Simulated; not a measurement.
# CrW: the cost of one run

Program: an electronic-structure code. Level of theory: DFT, PBE, PAW with the program's default frozen-core files, scalar-relativistic. These are calculated values, not measurements.

### 1 Starting point

It takes space group Cmmm (No. 65, orthorhombic). Conventional cell: a = 3.058 Å, b = 4.382 Å, c = 4.218 Å, α = 90.00°, β = 90.00°, γ = 90.00°. Cr (site symmetry mmm) has 4 W at 2.60 Å and 4 Cr at 2.67 Å as nearest neighbours. Around W (site symmetry mmm) lie 4 Cr at 2.60 Å and 4 W at 2.67 Å.

Coordinates:

```
CELL_PARAMETERS angstrom
1.52897 -2.19122 0.00000
1.52897 2.19122 0.00000
0.00000 0.00000 4.21810
ATOMIC_POSITIONS crystal
Cr 0.00000 0.00000 0.00000
W 0.50000 0.50000 0.50000
```

Atoms are numbered in the order of the input: Cr1, W2.

### 2 Free moments from the typed start, PAW

Input file input.yaml:

```yaml
crystal:
  lattice:
    - [1.528967, -2.1912249199, 0.0]
    - [1.528967, 2.1912249199, 0.0]
    - [0.0, 0.0, 4.2180955965]
  atoms:
    - { symbol: Cr, position: [0.0, 0.0, 0.0], spin: 3.0 }
    - { symbol: W, position: [0.5, 0.5, 0.5], spin: 1.0 }
magnetization:
  spin_polarized: true
kpoints:
  mp_grid: { grid: [11, 11, 7] }
scf:
  occupations: { method: fermi_dirac, width: 0.03 }
  lower_state_search: "off"
hamiltonian:
  xc: pbe
  pseudopotentials: { kind: paw }
output:
  forces: true
  stress: true
  eigenvalues: true
  populations: true
```

Started as:

```bash
$ dft run input.yaml --threads 1 --pin off --max-ram 3072MiB --backend cpu --events-out ev --progress --plain --runs-dir out
```

What time and memory should one allow on 1 thread of Intel Xeon 6975P-C (Granite Rapids), shared host?

About 11 s, with a peak of 0.48 GiB.
